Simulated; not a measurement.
# CuRu: one candidate of a structure search, part 3 of 3

Aim: relax a trial structure of CuRu and see where it ends.

DFT PBE, scalar-relativistic, plane waves, PAW. The steps go on from the part before.

**4. Spin check on a coarse mesh**

File input.yaml:

```yaml
crystal:
  lattice:
    - [3.8536874066, 0.0, 0.0]
    - [-1.9268437033, 3.3373911923, 0.0]
    - [0.0, 0.0, 4.5707649693]
  atoms:
    - { symbol: Cu, position: [0.0, 0.0, 0.0] }
    - { symbol: Cu, position: [0.0, 0.0, 0.5] }
    - { symbol: Ru, position: [0.3333333333, 0.6666666667, 0.25], spin: 1.0 }
    - { symbol: Ru, position: [0.6666666667, 0.3333333333, 0.75], spin: 1.0 }
basis:
  ecutwfc: 420
kpoints:
  mp_grid: { grid: [6, 6, 4] }
hamiltonian:
  xc: pbe
scf:
  occupations: { method: gaussian, width: 0.1 }
  lower_state_search: "off"
output:
  forces: true
  stress: true
  eigenvalues: true
  populations: true
magnetization:
  spin_polarized: true
```

Launch:

```sh
dft run input.yaml --threads 1 --pin off --max-ram 2560MiB --backend cpu --events-out ev --progress --plain --runs-dir out
```

Log, cut to the lines that bear on the results:

```text
[...]
SCF converged after 20 iterations
Magnetization: 2.1945 μB (36.0973 up, 33.9027 down)
Absolute magnetization: 2.2984 μB (∫|ρ↑−ρ↓|, with the PAW one-centre terms)
Spin contamination: 0.0343 ħ² per cell (⟨S²⟩ above its minimum at these occupations)
[...]
        0.846435      -0.000000       0.000000
       -0.000000       0.846435       0.000000
        0.000000       0.000000       3.596092
  P = ⅓ Tr σ = 1.7630 GPa (17.630 kbar)
--- Band table (eV; the first three rows and the last of 42) ---
[...]
--- Löwdin populations: 4 sites ---
  site symbol       q [e]    m [muB]
     0     Cu     18.5541     0.1035
     1     Cu     18.5541     0.1035
     2     Ru     16.2158     1.0138
     3     Ru     16.2158     1.0138
  spilling = 0.006574 (of n_electrons = 70.000000)
```

Run time: 5.8 s. Hardware: 1 thread of Intel Xeon 6975P-C (Granite Rapids), shared host; peak memory 0.43 GiB.

By site:

| atom | moment in the atom's sphere (μB) | Löwdin electrons |
| --- | --- | --- |
| Cu1 | 0.12 | 18.55 |
| Cu2 | 0.12 | 18.55 |
| Ru3 | 0.88 | 16.22 |
| Ru4 | 0.88 | 16.22 |

The Löwdin counts miss 0.46 of the 70 electrons, which the atomic orbitals do not span, so they are no charges.

The same cell is solved with trial moments on Ru. The largest site moment that stays is 0.88 μB and the cell's total 2.19 μB. The workflow keeps spin only above 0.25 μB on a site, so spin is kept from here on.

**5. Final relaxation**

The end of the coarse run is made exact in the group found at a tolerance of 0.06 Å and reduced to its primitive cell.

File input.yaml:

```yaml
crystal:
  lattice:
    - [3.8536874066, 0.0, 0.0]
    - [-1.9268437033, 3.3373911923, 0.0]
    - [0.0, 0.0, 4.5707649693]
  atoms:
    - { symbol: Cu, position: [0.0, 0.0, 0.0], spin: 0.14 }
    - { symbol: Cu, position: [0.0, 0.0, 0.5], spin: 0.14 }
    - { symbol: Ru, position: [0.3333333333, 0.6666666667, 0.25], spin: 0.97 }
    - { symbol: Ru, position: [0.6666666667, 0.3333333333, 0.75], spin: 0.97 }
basis:
  ecutwfc: 420
kpoints:
  mp_grid: { grid: [12, 12, 10] }
hamiltonian:
  xc: pbe
scf:
  occupations: { method: gaussian, width: 0.1 }
output:
  forces: true
  stress: true
  eigenvalues: true
  populations: true
  write_density: true
  write_potential: true
  elf: true
  volumetric_format: npy
magnetization:
  spin_polarized: true
relax:
  adjacent_minimum: "off"
  f_tol: 0.01
  max_steps: 80
  cell: { stress_tol: 0.05 }
```

Launch:

```sh
dft run input.yaml --threads 1 --pin off --max-ram 2560MiB --backend cpu --events-out ev --progress --plain --runs-dir out
```

Log:

```text
Warning: RAYON_NUM_THREADS=1 ignored (pool sized by the plan → 1); use --threads N
Engine: dft, x86_64-unknown-linux-gnu
Pseudopotentials: kind: paw
Pseudopotential: Cu, paw, valence charge 19, recommended cutoff 420 eV (normal), Cu.paw
Pseudopotential: Ru, paw, valence charge 16, recommended cutoff 420 eV (normal), Ru.paw
Functional definition: PBE
  parameter kappa = 0.804
  parameter beta = 0.06672455060314922
  exchange = pbe_x(kappa = kappa, mu = beta*pi^2/3)
  correlation = pbe_c(beta = beta)
Crystal: 4 atoms, lattice volume = 58.786 Å³
Basis set: ecut = 420 eV, 1143 PW (Γ), exchange–correlation on 54×54×64 points (8 copies of the dense FFT grid, shifted against one another)
Bands: 44, of which v1, the nominal top of the filled ones, is band 35 counted from 1 (34 counted from 0)
Symmetry: 24 space group operations
Space group: P63/mmc (ITA 194), of the structure as read, at distance tolerance 3.9e-5 Å
Magnetic group: BNS 194.263 (UNI 1493), of the structure as read, at distance tolerance 3.9e-5 Å
k-points: 114 of 1440
Non-local potential: Cu, projectors of the file, l = 0: 3, l = 1: 2, l = 2: 3, l = 3: 1
Non-local potential: Ru, projectors of the file, l = 0: 3, l = 1: 2, l = 2: 2, l = 3: 1
PAW form: soft (Blöchl's): semilocal exchange-correlation on the pseudo side does not see the compensation charge
PAW one-centre angular grid: Cu, 590 points (default); XC on 64 Gauss nodes
PAW one-centre angular grid: Ru, 590 points (default); XC on 64 Gauss nodes
Initial density: superposition of atomic densities (chi_scale 0.1, normalization cell)
Starting moments: Σ|m| = 2.22 μB on 4 of 4 sites
Initial wavefunctions: pseudopotential atomic-orbital guess
Functional: x = pbe(κ = 0.804, μ = 0.2195149727645171), c = pbe(β = 0.06672455060314922)
SCF iter   1: F=—  HF=-25007.874948 eV  |F-HF|=—  |Δ(HF+E_count)|=         —  Δρ=1.54e-1 (↑1.30e-1 ↓1.54e-1)  dr2=3.17e1  dr2_m=1.24e-1  M=1.733 μB ∫|m|=1.736 μB  β_m=0.30  ethr=3.10e-3  ⟨swp⟩=5.6  Hψ=32055  notcnv=0  defer=76
Mixer restart at iter 1: flushing history
preconditioner: auto → Kerker (q_TF=auto, 2.809 Å⁻¹)  [metal: Δε(μ)=0.001 eV  Ē_g=7.320 eV  σ=0.100 eV  W_gap=0.01  n_scr=22 (ndim 8)  ℏωp=29.9 eV  f_vac=0.000  D(μ)=7.74/eV (n_scr^D=108)]
spin=Collinear: Kerker preconditioning applied to the charge; magnetization (m = ρ↑ − ρ↓) channel mixes plain (no charge-response kernel on spin).
SCF iter   2: F=—  HF=-25004.941765 eV  |F-HF|=—  |Δ(HF+E_count)|=    2.93e0  Δρ=4.49e-2 (↑4.49e-2 ↓4.24e-2)  dr2=3.45e0  dr2_m=6.02e-2  M=1.849 μB ∫|m|=1.854 μB  β_m=0.28  ethr=3.10e-3  ⟨swp⟩=3.0  Hψ=23794  notcnv=0  defer=619
SCF iter   3: F=—  HF=-25003.964530 eV  |F-HF|=—  |Δ(HF+E_count)|=   9.77e-1  Δρ=3.12e-2 (↑2.34e-2 ↓3.12e-2)  dr2=1.48e0  dr2_m=4.40e-2  M=1.821 μB ∫|m|=1.835 μB  β_m=0.44  ethr=3.10e-3  ⟨swp⟩=2.1  Hψ=17340  notcnv=0  defer=608
SCF iter   4: F=—  HF=-25003.480324 eV  |F-HF|=—  |Δ(HF+E_count)|=   4.84e-1  Δρ=1.28e-2 (↑8.13e-3 ↓1.28e-2)  dr2=1.98e-1  dr2_m=9.86e-3  M=1.830 μB ∫|m|=1.878 μB  β_m=0.57  ethr=2.11e-3  ⟨swp⟩=2.7  Hψ=16816  notcnv=0  defer=598
SCF iter   5: F=—  HF=-25003.463279 eV  |F-HF|=—  |Δ(HF+E_count)|=         —  Δρ=5.14e-3 (↑5.14e-3 ↓4.78e-3)  dr2=1.00e-2  dr2_m=7.05e-3  M=1.960 μB ∫|m|=2.032 μB  β_m=0.57  ethr=2.83e-4  ⟨swp⟩=2.2  Hψ=15876  notcnv=0  defer=595
Mixer restart at iter 5: flushing history
SCF iter   6: F=—  HF=-25003.471291 eV  |F-HF|=—  |Δ(HF+E_count)|=   8.01e-3  Δρ=3.43e-3 (↑3.43e-3 ↓3.23e-3)  dr2=3.45e-3  dr2_m=4.06e-3  M=2.008 μB ∫|m|=2.090 μB  β_m=0.76  ethr=1.43e-5  ⟨swp⟩=2.0  Hψ=14470  notcnv=0  defer=596
SCF iter   7: F=—  HF=-25003.478590 eV  |F-HF|=—  |Δ(HF+E_count)|=   7.30e-3  Δρ=4.13e-3 (↑4.13e-3 ↓4.01e-3)  dr2=2.19e-2  dr2_m=1.14e-3  M=2.120 μB ∫|m|=2.219 μB  β_m=0.36  ethr=4.93e-6  ⟨swp⟩=2.0  Hψ=18062  notcnv=0  defer=596  recentre
SCF iter   8: F=—  HF=-25003.474352 eV  |F-HF|=—  |Δ(HF+E_count)|=   4.24e-3  Δρ=1.48e-3 (↑1.43e-3 ↓1.48e-3)  dr2=3.13e-4  dr2_m=1.01e-3  M=2.080 μB ∫|m|=2.176 μB  β_m=0.62  ethr=4.93e-6  ⟨swp⟩=2.0  Hψ=18790  notcnv=0  defer=596
SCF iter   9: F=—  HF=-25003.474469 eV  |F-HF|=—  |Δ(HF+E_count)|=   1.17e-4  Δρ=9.92e-4 (↑5.61e-4 ↓9.92e-4)  dr2=5.77e-4  dr2_m=1.46e-4  M=2.124 μB ∫|m|=2.228 μB  β_m=0.81  ethr=4.46e-7  ⟨swp⟩=2.0  Hψ=16733  notcnv=0  defer=596
SCF iter  10: F=—  HF=-25003.474511 eV  |F-HF|=—  |Δ(HF+E_count)|=   4.22e-5  Δρ=1.54e-4 (↑1.17e-4 ↓1.54e-4)  dr2=1.93e-5  dr2_m=3.43e-6  M=2.150 μB ∫|m|=2.258 μB  β_m=0.90  ethr=4.46e-7  ⟨swp⟩=2.0  Hψ=14317  notcnv=0  defer=596
SCF iter  11: F=—  HF=-25003.474482 eV  |F-HF|=—  |Δ(HF+E_count)|=   2.97e-5  Δρ=1.07e-4 (↑1.06e-4 ↓1.07e-4)  dr2=1.37e-5  dr2_m=1.63e-6  M=2.154 μB ∫|m|=2.262 μB  β_m=0.95  ethr=2.75e-8  ⟨swp⟩=2.0  Hψ=16689  notcnv=0  defer=596
SCF iter  12: F=—  HF=-25003.474482 eV  |F-HF|=—  |Δ(HF+E_count)|=   1.45e-7  Δρ=3.35e-5 (↑2.49e-5 ↓3.35e-5)  dr2=1.80e-6  dr2_m=2.28e-8  M=2.155 μB ∫|m|=2.264 μB  β_m=0.98  ethr=1.96e-8  ⟨swp⟩=1.1  Hψ=10074  notcnv=0  defer=596
SCF iter  13: F=—  HF=-25003.474482 eV  |F-HF|=—  |Δ(HF+E_count)|=   9.74e-9  Δρ=3.47e-6 (↑3.47e-6 ↓3.13e-6)  dr2=2.21e-8  dr2_m=9.71e-10  M=2.155 μB ∫|m|=2.264 μB  β_m=0.99  ethr=2.58e-9  ⟨swp⟩=2.1  Hψ=12882  notcnv=0  defer=596
SCF iter  14: F=-25003.474482 eV  HF=-25003.474482 eV  |F-HF|=5.45e-9  |Δ(HF+E_count)|=   4.03e-9  Δρ=1.73e-6 (↑1.40e-6 ↓1.73e-6)  dr2=6.71e-9  dr2_m=2.46e-10  M=2.155 μB ∫|m|=2.264 μB  ethr=3.16e-11  ⟨swp⟩=10.6  Hψ=63904  notcnv=0
SCF 1 converged in 14 iterations: F = -25003.474482 eV  dr2 = 6.71e-9
relax step   1: F+E_penalty+E_count = -25003.47448159 eV  Δ(F+E_penalty+E_count) = +0.000e0 eV  max|allowed force component| = 7.401e-17 eV/Å  Δτ_max = 0.0000 Å  P = +1.665 GPa  Ω = 58.786 Å³  (14 SCF iters, dr2 threshold 1.00e-7 eV, accepted)
[... 18 lines left out ...]
relax step   2: F+E_penalty+E_count = -25003.48200145 eV  Δ(F+E_penalty+E_count) = -7.520e-3 eV  max|allowed force component| = 2.220e-16 eV/Å  Δτ_max = 0.0000 Å  P = +0.720 GPa  Ω = 59.211 Å³  energy of the carried Pulay correction = -2.232e-4 eV  (9 SCF iters, dr2 threshold 4.00e-7 eV, accepted)
[... 14 lines left out ...]
relax step   3: F+E_penalty+E_count = -25003.49399143 eV  Δ(F+E_penalty+E_count) = -1.199e-2 eV  max|allowed force component| = 1.295e-16 eV/Å  Δτ_max = 0.0000 Å  P = -0.252 GPa  Ω = 59.824 Å³  energy of the carried Pulay correction = -5.587e-4 eV  (8 SCF iters, dr2 threshold 4.00e-7 eV, accepted)
[... 14 lines left out ...]
relax step   4: F+E_penalty+E_count = -25003.49560428 eV  Δ(F+E_penalty+E_count) = -1.613e-3 eV  max|allowed force component| = 1.110e-16 eV/Å  Δτ_max = 0.0000 Å  P = -0.217 GPa  Ω = 59.866 Å³  energy of the carried Pulay correction = -5.937e-4 eV  (8 SCF iters, dr2 threshold 4.00e-7 eV, accepted)
[... 13 lines left out ...]
relax step   5: F+E_penalty+E_count = -25003.49572206 eV  Δ(F+E_penalty+E_count) = -1.178e-4 eV  max|allowed force component| = 7.401e-17 eV/Å  Δτ_max = 0.0000 Å  P = +0.035 GPa  Ω = 59.764 Å³  energy of the carried Pulay correction = -5.434e-4 eV  (8 SCF iters, dr2 threshold 1.50e-7 eV, accepted)
[... 14 lines left out ...]
relax step   6: F+E_penalty+E_count = -25003.49623642 eV  Δ(F+E_penalty+E_count) = -5.144e-4 eV  max|allowed force component| = 5.089e-17 eV/Å  Δτ_max = 0.0000 Å  P = +0.038 GPa  Ω = 59.764 Å³  stress off target by 4.46e-2 GPa  SCF on the basis re-selected at this cell (its energy is not comparable with the rows above)  (9 SCF iters)
basis re-selected at this cell: Δ(F+E_penalty+E_count) = -5.144e-4 eV, ΔP = +0.003 GPa vs the last step (what re-selecting the basis moved, of the pressure what is left beyond the Pulay correction that the steps carried, after the strain that the cell walked since its last selection, with what the two solves' SCF thresholds leave and, on support functions, any second-order correction that the steps lacked; it is no measure of the basis error at this ecutwfc). This SCF's stress stands 4.46e-2 GPa from its target on what of the cell is left free (relax.cell.stress_tol is 5.00e-2 GPa) and its largest allowed force component is 5.09e-17 eV/Å (relax.f_tol is 1.00e-2 eV/Å): within both
SCF converged after 9 iterations
Magnetization: 2.7470 μB (36.3735 up, 33.6265 down)
Absolute magnetization: 2.9006 μB (∫|ρ↑−ρ↓|, with the PAW one-centre terms)
Spin contamination: 0.0437 ħ² per cell (⟨S²⟩ above its minimum at these occupations)
Per-site moments (μB) at R_I (Å): [(0.1507870684249022, 0.9779086325555579), (0.15078706842490217, 0.9779086325555579), (1.1112945055621604, 1.0317985763184394), (1.1112945055621606, 1.0317985763184394)]
Free energy (F): -25003.496236 eV
Harris-Foulkes:  -25003.496236 eV  (|F-HF|=0.00e0)
Internal energy: -25003.471758 eV  (E = F + TS)
E sigma→0 (E₀):  -25003.483997 eV
Entropy (-TS):   -0.024478 eV (-6.120 meV/atom)
Fermi energy:    16.350152 eV
--- Per-component energies (eV) ---
  E_band       = -1048.109985
  E_kinetic    = 1623.898919
  E_local      = -12427.606431  (includes V_loc(G=0)·N_el)
  E_nonlocal   = 1460.750210
  E_hartree    = 5165.069791
  E_xc         = -557.228704
  E_vxc        = -705.415463  (∫ρ·V_xc dr)
  E_paw        = -10238.592972  (= ΣΔE_a)
  E_vpaw       = -1329.877086  (= ΣTr[D̂ρ^β])
  E_aug_tail   = 0.000258  (compensation charges beyond the density's cutoff)
  E_ewald      = -10029.762830
  E_smearing   = -0.024478  (= −TS)
  E_closure    = 0.000000  (closes the sum)
  Σ components = -25003.496236   (vs F -25003.496236, Δ=0.00e0)
--- Forces (eV/Å), atoms counted from 1 ---
  atom   1  Cu    -0.00000000     0.00000000     0.00000000
  atom   2  Cu    -0.00000000     0.00000000     0.00000000
  atom   3  Ru    -0.00000000     0.00000000     0.00000000
  atom   4  Ru     0.00000000    -0.00000000     0.00000000
  max |Σ_I F_I| component: 1.85e-17 eV/Å
--- Stress (GPa, compression-positive) ---
        0.034218      -0.000000       0.000000
       -0.000000       0.034218       0.000000
        0.000000       0.000000       0.044643
  P = ⅓ Tr σ = 0.0377 GPa (0.377 kbar)
--- Band table (eV; the first three rows and the last of 228) ---
  k-point 0 ↑: bands = ["-96.5465", "-96.5335", "-56.3687", "-56.3562", "-53.9574", "-53.9054", "-53.9054", "-53.8929", "-53.8929", "-53.8297", "-26.4498", "-26.3987", "-26.3987", "-26.3581", "-26.3581", "-26.3333", "8.7504", "11.7357", "11.7357", "11.9309", "12.0763", "12.0763", "12.2988", "13.0923", "13.0923", "13.3886", "13.6546", "13.6546", "14.0553", "14.0553", "15.5325", "15.5325", "15.6012", "16.0333", "16.0333", "16.1391", "16.1391", "17.8338", "19.3109", "25.5366", "25.5366", "26.0159", "26.4833", "26.4833"]
[... 3 lines left out ...]
--- Relaxed structure (5 steps of the walk, 5 accepted, 1 SCFs on fresh bases) ---
  F+E_penalty+E_count = -25003.49623642 eV   max|allowed force component| = 5.089e-17 eV/Å   (the final SCF, on the basis selected at the relaxed cell)
  cell:  # Å, volume = 59.7644 Å³
    - [3.8150797873697413, 0.0, 0.0]
    - [-1.9075398936848706, 3.3039560133267303, 0.0]
    - [0.0, 0.0, 4.741375188148159]
  atoms:
    - { symbol: Cu, position: [-3.151204541008843e-35, -1.7733079174360588e-35, -1.1521517135654327e-36] }
    - { symbol: Cu, position: [-2.4353312348174036e-35, -4.298017494802646e-35, 0.5] }
    - { symbol: Ru, position: [0.33333333333333337, 0.6666666666666669, 0.25] }
    - { symbol: Ru, position: [0.6666666666666667, 0.3333333333333333, 0.75] }
--- Löwdin populations: 4 sites ---
  site symbol       q [e]    m [muB]
     0     Cu     18.5555     0.1283
     1     Cu     18.5555     0.1283
     2     Ru     16.2104     1.2747
     3     Ru     16.2104     1.2747
  spilling = 0.006690 (of n_electrons = 70.000000)
```

Wall time 1.9 min (1 thread of Intel Xeon 6975P-C (Granite Rapids), shared host); peak memory 0.74 GiB.

The steps of the relaxation:

```
step  energy from step 1 (eV/cell)  largest force component (eV/Å)  pressure (GPa)  volume (Å³)
   1                        0.0000                          0.0000            1.66        58.79
   2                       -0.0075                          0.0000            0.72        59.21
   3                       -0.0195                          0.0000           -0.25        59.82
   4                       -0.0211                          0.0000           -0.22        59.87
   5                       -0.0212                          0.0000            0.03        59.76
   6                       -0.0218                          0.0000            0.04        59.76
```

Step 1 is the start. Step 6 repeats the geometry before it on a plane-wave basis chosen anew for that cell, so its energy need not be comparable with the rows above.

|  | before | after | change |
| --- | --- | --- | --- |
| a (Å) | 3.854 | 3.815 | -1.0 % |
| b (Å) | 3.854 | 3.815 | -1.0 % |
| c (Å) | 4.571 | 4.741 | +3.7 % |
| volume (Å³/atom) | 14.70 | 14.94 | +1.7 % |
| shortest distance (Å) | 2.285 | 2.371 | +3.7 % |
| space group (0.01 Å) | P6_3/mmc | P6_3/mmc | same |

The run keeps the 24 symmetry operations of the start, so it could not have lowered the symmetry.

By site:

| atom | moment in the atom's sphere (μB) | Löwdin electrons |
| --- | --- | --- |
| Cu1 | 0.15 | 18.56 |
| Cu2 | 0.15 | 18.56 |
| Ru3 | 1.11 | 16.21 |
| Ru4 | 1.11 | 16.21 |

The Löwdin counts miss 0.47 of the 70 electrons, which the atomic orbitals do not span, so they are no charges.

Density in a lattice plane of the grid's cell (edges 3.82 and 4.74 Å, at 1.000 of the third edge), which holds Cu.

Ten even steps from ' ' (0.18 e/Å³) to '@' (69.81 e/Å³):
```
++==..                              ..==
....                                  ..
                                        
                                        
                                        
                                        
                                        
....                                  ..
++==..                              ..==
@@**::                              ::**
++==..                              ..==
....                                  ..
                                        
                                        
                                        
                                        
                                        
....                                  ..
++==..                              ..==
@@**::                              ::**
```
Columns run along the first of these edges and rows up along the second, over one cell in 20 and 20 even steps from the bottom left corner. Atoms in the plane (fractional): Cu at (1.00, 1.00), Cu at (1.00, 0.50).

ELF in the same plane.

Values, 12 rows by 10 columns:
```
0.53 0.30 0.18 0.24 0.25 0.22 0.25 0.24 0.18 0.30
0.20 0.18 0.21 0.25 0.18 0.17 0.18 0.25 0.21 0.18
0.22 0.25 0.30 0.23 0.17 0.18 0.17 0.23 0.30 0.25
0.20 0.18 0.21 0.25 0.18 0.17 0.18 0.25 0.21 0.18
0.53 0.30 0.18 0.24 0.25 0.22 0.25 0.24 0.18 0.30
0.93 0.56 0.20 0.22 0.30 0.29 0.30 0.22 0.20 0.56
0.53 0.30 0.18 0.24 0.25 0.22 0.25 0.24 0.18 0.30
0.20 0.18 0.21 0.25 0.18 0.17 0.18 0.25 0.21 0.18
0.22 0.25 0.30 0.23 0.17 0.18 0.17 0.23 0.30 0.25
0.20 0.18 0.21 0.25 0.18 0.17 0.18 0.25 0.21 0.18
0.53 0.30 0.18 0.24 0.25 0.22 0.25 0.24 0.18 0.30
0.93 0.56 0.20 0.22 0.30 0.29 0.30 0.22 0.20 0.56
```
Columns run along the first of these edges and rows up along the second, over one cell in 10 and 12 even steps from the bottom left corner. Atoms in the plane (fractional): Cu at (1.00, 1.00), Cu at (1.00, 0.50).

Both are smooth fields of the valence electrons: close to the nuclei they are not physical.

Spin density (up less down) in a lattice plane of the grid's cell (edges 3.82 and 4.74 Å, at 1.000 of the third edge), which holds Cu.

Values in e/Å³, 12 rows by 10 columns:
```
 0.19  0.07  0.00  0.00  0.01  0.01  0.01  0.00  0.00  0.07
 0.00  0.00  0.00  0.01  0.03  0.04  0.03  0.01  0.00  0.00
-0.01 -0.01  0.00  0.02  0.05  0.07  0.05  0.02  0.00 -0.01
 0.00  0.00  0.00  0.01  0.03  0.04  0.03  0.01  0.00  0.00
 0.19  0.07  0.00  0.00  0.01  0.01  0.01  0.00  0.00  0.07
 0.79  0.18  0.00 -0.01  0.00  0.00  0.00 -0.01  0.00  0.18
 0.19  0.07  0.00  0.00  0.01  0.01  0.01  0.00  0.00  0.07
 0.00  0.00  0.00  0.01  0.03  0.04  0.03  0.01  0.00  0.00
-0.01 -0.01  0.00  0.02  0.05  0.07  0.05  0.02  0.00 -0.01
 0.00  0.00  0.00  0.01  0.03  0.04  0.03  0.01  0.00  0.00
 0.19  0.07  0.00  0.00  0.01  0.01  0.01  0.00  0.00  0.07
 0.79  0.18  0.00 -0.01  0.00  0.00  0.00 -0.01  0.00  0.18
```
Columns run along the first of these edges and rows up along the second, over one cell in 10 and 12 even steps from the bottom left corner. Atoms in the plane (fractional): Cu at (1.00, 1.00), Cu at (1.00, 0.50).

**6. Results**

What follows sums up all 3 parts. Changes of volume or cell count from the first structure of part 1.

| quantity | value |
| --- | --- |
| symmetry at the end (tolerance 0.05 Å) | space group P6_3/mmc (No. 194) |
| conventional cell | a = 3.815 Å, b = 3.815 Å, c = 4.741 Å, α = 90.00°, β = 90.00°, γ = 120.00° |
| volume | 14.94 Å³/atom |
| energy over the elements | +1.06 eV/atom |
| gap on the mesh | none (metal) |
| total moment | 2.75 μB/cell |

What this shows: The space group P6_3/mmc (No. 194) is kept, and the volume per atom grows by 41.2 % from the first guess. With a positive formation energy it can't be a ground state. No finished test with a distortion of lower symmetry is shown, so the end may be a saddle point. Other magnetic orders were not searched.
